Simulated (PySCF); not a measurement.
**LiAs⁻: changing the method**

Aim: see what other levels and later steps give for LiAs⁻.

Computed with PySCF 2.14.0. Level: each script names its method and basis.

3 further runs of the same task are left out: 3 that didn't finish.

**1. Where the work starts**

LiAs⁻: 2 atoms, charge -1, spin multiplicity 2.

Bond lengths: Li1–As2 2.304 Å.

**2. The base run**

input.py reads:

```python
from pyscf import gto, scf, cc

mol = gto.M(
    atom='Li 0 0 0; As 0 0 2.304',
    basis='cc-pvdz',
    charge=-1,
    spin=1,
    verbose=3,
)
mf = scf.UHF(mol)
mf.kernel()
mycc = cc.CCSD(mf, frozen=9)
mycc.kernel()
mf.dip_moment()
print('orbital energies (hartree):', [e[max(0, n-3):n+3].round(4) for e, n in zip(mf.mo_energy, mol.nelec)])
```

On the command line:

```
$ python input.py
```

The log of the run:

```text
WARN: HOMO -0.187683059208055 >= LUMO -0.187683059208055

converged SCF energy = -2241.58806484543  <S^2> = 0.85618142  2S+1 = 2.1035032
E(UCCSD) = -2241.72895454274  E_corr = -0.1408896973072874

WARN: System has nonzero charge -1; the dipole moment is origin-dependent.
Location of origin: [0. 0. 0.]

Dipole moment(X, Y, Z, Debye): -0.00000,  0.00000, -10.46722
orbital energies (hartree): [array([-0.0925, -0.0439, -0.0437,  0.1363,  0.1762,  0.1877]), array([-0.412 , -0.0684, -0.0138,  0.1402,  0.1668,  0.1955])]
```

It took 1.6 s on 1 thread, shared host.

Base result: E(SCF) = -2241.588065 Eh, E(CCSD) − E(SCF) = -0.14089 Eh, ⟨S²⟩ = 0.856.

The bond length is a typed value, not an optimised one. The dipole of an ion depends on the origin.

**3. ROHF**

Variant 1 changes SCF type: UHF → ROHF.

input.py reads:

```python
from pyscf import gto, scf, cc

mol = gto.M(
    atom='Li 0 0 0; As 0 0 2.304',
    basis='cc-pvdz',
    charge=-1,
    spin=1,
    verbose=3,
)
mf = scf.ROHF(mol)
mf.kernel()
mycc = cc.CCSD(mf, frozen=9)
mycc.kernel()
mf.dip_moment()
print('orbital energies (hartree):', mf.mo_energy[..., max(0, mol.nelec[1]-3):mol.nelec[0]+3].round(4))
```

On the command line:

```
$ python input.py
```

The log of the run:

```text
converged SCF energy = -2241.58562429034

WARN: RCCSD method does not support ROHF method. ROHF object is converted to UHF object and UCCSD method is called.

E(UCCSD) = -2241.729660737094  E_corr = -0.1440364467532039

WARN: System has nonzero charge -1; the dipole moment is origin-dependent.
Location of origin: [0. 0. 0.]

Dipole moment(X, Y, Z, Debye):  0.00000,  0.00000, -11.16426
orbital energies (hartree): [-0.437  -0.0546 -0.0235  0.0873  0.1354  0.186   0.1922]
```

Run time: 1.6 s. Hardware: 1 thread, shared host.

Result: E(SCF) = -2241.585624 Eh (+0.0664 eV from the base), E(CCSD) − E(SCF) = -0.14404 Eh.

**4. Population analysis**

Variant 2 changes step after the SCF: ccsd → analyze.

input.py reads:

```python
from pyscf import gto, scf

mol = gto.M(
    atom='Li 0 0 0; As 0 0 2.304',
    basis='cc-pvdz',
    charge=-1,
    spin=1,
    verbose=3,
)
mf = scf.UHF(mol)
mf.kernel()
mf.analyze()
print('orbital energies (hartree):', [e[max(0, n-3):n+3].round(4) for e, n in zip(mf.mo_energy, mol.nelec)])
```

On the command line:

```
$ python input.py
```

The log of the run:

```text
converged SCF energy = -2241.58806484543  <S^2> = 0.85618142  2S+1 = 2.1035032
**** MO energy ****
                             alpha | beta                alpha | beta
MO #1   energy= -432.368137641181  | -432.366535709843  occ= 1 | 1
MO #2   energy= -56.0850985079081  | -56.0843615839008  occ= 1 | 1
MO #3   energy= -49.9341434301488  | -49.9311663516149  occ= 1 | 1
MO #4   energy= -49.9311800963128  | -49.9301564646928  occ= 1 | 1
MO #5   energy= -49.9300256180156  | -49.9289511092721  occ= 1 | 1
MO #6   energy= -7.77568640111525  | -7.77252101546529  occ= 1 | 1
MO #7   energy= -5.63625006648395  | -5.62695042880324  occ= 1 | 1
MO #8   energy= -5.62507417155244  | -5.62275568145942  occ= 1 | 1
MO #9   energy= -5.62324917503681  | -5.62194084253376  occ= 1 | 1
MO #10  energy= -2.26104119110619  | -2.25817750793999  occ= 1 | 1
MO #11  energy= -1.85633453550774  | -1.85137221572742  occ= 1 | 1
MO #12  energy= -1.85367485019333  | -1.85063043735109  occ= 1 | 1
MO #13  energy= -1.85349314479848  | -1.8486548240425   occ= 1 | 1
MO #14  energy= -1.84613973745865  | -1.84645261174056  occ= 1 | 1
MO #15  energy= -1.84581945782645  | -1.84636679676294  occ= 1 | 1
MO #16  energy= -0.474426196366811 | -0.412028684712375 occ= 1 | 1
MO #17  energy= -0.092501673306888 | -0.0684485375033606 occ= 1 | 1
MO #18  energy= -0.0438926403163464 | -0.0138424760333262 occ= 1 | 1
MO #19  energy= -0.0437387832335468 | 0.140194022110254  occ= 1 | 0
MO #20  energy= 0.136317340235826  | 0.16676762497836   occ= 0 | 0
MO #21  energy= 0.176166194415785  | 0.195458721039788  occ= 0 | 0
MO #22  energy= 0.187688245356835  | 0.221206823845442  occ= 0 | 0
MO #23  energy= 0.215344806891432  | 0.27643934951583   occ= 0 | 0
MO #24  energy= 0.300343792145193  | 0.310788475439486  occ= 0 | 0
MO #25  energy= 0.327034286936951  | 0.341594200071804  occ= 0 | 0
MO #26  energy= 0.33536580595447   | 0.35310530376438   occ= 0 | 0
MO #27  energy= 0.473967743048849  | 0.478528587488554  occ= 0 | 0
MO #28  energy= 0.520425495778308  | 0.532013026215746  occ= 0 | 0
MO #29  energy= 0.520838772924637  | 0.532193595367609  occ= 0 | 0
MO #30  energy= 0.551827013376366  | 0.568905839401333  occ= 0 | 0
MO #31  energy= 0.567468213921492  | 0.574695590719535  occ= 0 | 0
MO #32  energy= 0.681952540494837  | 0.683526449934839  occ= 0 | 0
MO #33  energy= 0.814060508564053  | 0.858468522990526  occ= 0 | 0
MO #34  energy= 0.843321367678925  | 0.861712435002062  occ= 0 | 0
MO #35  energy= 0.846814823605136  | 0.876870434717013  occ= 0 | 0
MO #36  energy= 0.914052907270084  | 0.957373860622218  occ= 0 | 0
MO #37  energy= 0.91730801849062   | 0.976706545984021  occ= 0 | 0
MO #38  energy= 0.962865802642953  | 0.978123389814409  occ= 0 | 0
MO #39  energy= 1.06140796232945   | 1.08784543285206   occ= 0 | 0
MO #40  energy= 1.08886829398589   | 1.09453021551485   occ= 0 | 0
MO #41  energy= 1.43653862552848   | 1.44140392523711   occ= 0 | 0

To work with the spin densities directly, `use mulliken_meta_spin()` only printing them here.

 ** Mulliken spin pop alpha/beta on meta-lowdin orthogonal AOs **
 ** Mulliken Spin Density (per atom)  **
spin density of  0 Li =      0.18492
spin density of  1 As =      0.81508
 ** Mulliken pop alpha/beta on meta-lowdin orthogonal AOs **
 ** Mulliken atomic charges   ( Nelec_alpha | Nelec_beta ) **
charge of  0Li =      0.11416  (     1.53538      1.35046 )
charge of  1As =     -1.11416  (    17.46462     16.64954 )

WARN: System has nonzero charge -1; the dipole moment is origin-dependent.
Location of origin: [0. 0. 0.]

Dipole moment(X, Y, Z, Debye): -0.00000,  0.00000, -10.46722
orbital energies (hartree): [array([-0.0925, -0.0439, -0.0437,  0.1363,  0.1762,  0.1877]), array([-0.412 , -0.0684, -0.0138,  0.1402,  0.1668,  0.1955])]
```

It took 0.63 s on 1 thread, shared host.

This run: E(SCF) = -2241.588065 Eh (no change), ⟨S²⟩ = 0.856.

**5. CCSD(T)**

Variant 3 changes step after the SCF: ccsd → ccsd(t); frozen orbitals: 9 → none.

input.py: that of step 2 with these lines changed.

```diff
@@ -11,4 +11,5 @@
 mf.kernel()
-mycc = cc.CCSD(mf, frozen=9)
+mycc = cc.CCSD(mf)
 mycc.kernel()
+mycc.ccsd_t()
 mf.dip_moment()
```

On the command line:

```
$ python input.py
```

The log of the run:

```text
WARN: HOMO -0.187683059208055 >= LUMO -0.187683059208055

converged SCF energy = -2241.58806484543  <S^2> = 0.85618142  2S+1 = 2.1035032
E(UCCSD) = -2241.737375285543  E_corr = -0.1493104401100461
UCCSD(T) correction = -0.0101147154962708

WARN: System has nonzero charge -1; the dipole moment is origin-dependent.
Location of origin: [0. 0. 0.]

Dipole moment(X, Y, Z, Debye): -0.00000,  0.00000, -10.46722
orbital energies (hartree): [array([-0.0925, -0.0439, -0.0437,  0.1363,  0.1762,  0.1877]), array([-0.412 , -0.0684, -0.0138,  0.1402,  0.1668,  0.1955])]
```

Run time: 7.5 s. Hardware: 1 thread, shared host.

Result: E(SCF) = -2241.588065 Eh (no change), E(CCSD) − E(SCF) = -0.14931 Eh, (T) = -0.01011 Eh, ⟨S²⟩ = 0.856.

**6. SCF alone**

Variant 4 changes step after the SCF: ccsd → none.

input.py: that of step 2 with these lines changed.

```diff
@@ -1,2 +1,2 @@
-from pyscf import gto, scf, cc
+from pyscf import gto, scf
 
@@ -11,4 +11,2 @@
 mf.kernel()
-mycc = cc.CCSD(mf, frozen=9)
-mycc.kernel()
 mf.dip_moment()
```

On the command line:

```
$ python input.py
```

The log of the run:

```text
WARN: HOMO -0.187683059208055 >= LUMO -0.187683059208055

converged SCF energy = -2241.58806484543  <S^2> = 0.85618142  2S+1 = 2.1035032

WARN: System has nonzero charge -1; the dipole moment is origin-dependent.
Location of origin: [0. 0. 0.]

Dipole moment(X, Y, Z, Debye): -0.00000,  0.00000, -10.46722
orbital energies (hartree): [array([-0.0925, -0.0439, -0.0437,  0.1363,  0.1762,  0.1877]), array([-0.412 , -0.0684, -0.0138,  0.1402,  0.1668,  0.1955])]
```

It took 0.51 s on 1 thread, shared host.

Result: E(SCF) = -2241.588065 Eh (no change), ⟨S²⟩ = 0.856.

**7. Side by side**

| run | E(SCF) (hartree) | from base (eV) | gap, α spin (eV) | after the SCF |
| --- | --- | --- | --- | --- |
| base | -2241.588065 | 0 | 4.90 | CCSD correlation -3.834 eV, core frozen |
| ROHF | -2241.585624 | +0.0664 | n/a | CCSD correlation -3.919 eV, core frozen |
| population analysis | -2241.588065 | 0.0000 | 4.90 | n/a |
| CCSD(T) | -2241.588065 | 0.0000 | 4.90 | CCSD(T) correlation -4.338 eV |
| SCF alone | -2241.588065 | 0.0000 | 4.90 | n/a |

Wall time on 1 thread, shared host, start-up included: base 1.6 s; ROHF 1.6 s; population analysis 0.63 s; CCSD(T) 7.5 s; SCF alone 0.51 s.

What this shows: The dearest run is “CCSD(T)”, at 7.5 s against 1.6 s.
